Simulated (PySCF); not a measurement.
# C3LaN3S3 (La(NCS)3): the cost of one run

Program: PySCF 2.14.0. Level of theory: PBE, La lcecp-1-SVP with ECP46, N def2-SVP, C def2-SVP, S def2-SVP; scalar-relativistic core potentials, no spin–orbit coupling. These are calculated values, not measurements.

5 further runs of the same task are left out: 2 for a known fault of the program, 3 that didn't finish.

**1. Where the work starts**

10 atoms, charge 0, spin multiplicity 1.

Bond lengths: La1–N2 2.325 Å, La1–N5 2.325 Å, La1–N8 2.325 Å, N2–C3 1.219 Å, C3–S4 1.589 Å, N5–C6 1.219 Å, C6–S7 1.589 Å, N8–C9 1.219 Å, C9–S10 1.589 Å. Angles: N2–La1–N5 120.0°, N2–La1–N8 120.0°, N5–La1–N8 120.0°, La1–N2–C3 180.0°, N2–C3–S4 180.0°, La1–N5–C6 180.0°, N5–C6–S7 180.0°, La1–N8–C9 180.0°, N8–C9–S10 180.0°.

As a file:

```mol
C3LaN3S3
  3D, bonds by distance, orders not assigned

 10  9  0  0  0  0  0  0  0  0999 V2000
    0.0000   -0.0000   -0.0000 La  0  0
    2.3251   -0.0000   -0.0000 N   0  0
    3.5444   -0.0000   -0.0000 C   0  0
    5.1339   -0.0000   -0.0000 S   0  0
   -1.1625    2.0136   -0.0000 N   0  0
   -1.7722    3.0695   -0.0000 C   0  0
   -2.5669    4.4461   -0.0000 S   0  0
   -1.1626   -2.0136    0.0000 N   0  0
   -1.7722   -3.0695    0.0000 C   0  0
   -2.5670   -4.4460    0.0000 S   0  0
  1  2  8  0
  1  5  8  0
  1  8  8  0
  2  3  8  0
  3  4  8  0
  5  6  8  0
  6  7  8  0
  8  9  8  0
  9 10  8  0
M  END
```

Formal oxidation states: La +3. The 4f shell is empty and lies in the core potential. An earlier session relaxed this geometry at PBE, La lcecp-1-SVP with ECP46, N def2-SVP, C def2-SVP, S def2-SVP (singlet, point group D3h).

Its energy there is -1503.532135 Eh.

**2. Atoms moved at random, σ = 0.15 Å**

Contents of run.py (the lines that set the calculation):

```python
mol = gto.M(atom='''
La     0.19023    -0.02833     0.02355
N      2.49690     0.02580     0.09452
C      3.55767     0.15184    -0.12701
S      5.02057    -0.05647     0.15261
N     -1.30491     1.89663     0.01499
C     -1.85832     3.01501    -0.12865
S     -2.81169     4.58092     0.17362
N     -1.09672    -2.11277     0.11995
C     -1.72143    -3.22781    -0.21426
S     -2.47230    -4.24483    -0.10931''',
    basis={'La': 'lcecp-1-SVP', 'N': 'def2-SVP', 'C': 'def2-SVP', 'S': 'def2-SVP'},
    ecp={'La': 'lcecp-1-SVP'},
    charge=0, spin=0)
mf = dft.RKS(mol, xc='PBE')
mf.grids.atom_grid = (50, 194)  # f atoms: unpruned, at least (60, 302)
mf = mf.density_fit()  # fitting sets: La AutoAux, N def2-universal-JKFIT, C def2-universal-JKFIT, S def2-universal-JKFIT
mf.conv_tol = 1e-08; mf.max_cycle = 55
mf.kernel(dm0)  # dm0: the density of the relaxed state
```

On the command line:

```
> OMP_NUM_THREADS=4 python run.py
```

**Question.** How long does this run take on 4 threads of Arm Neoverse V2, shared host?

About 8 s.
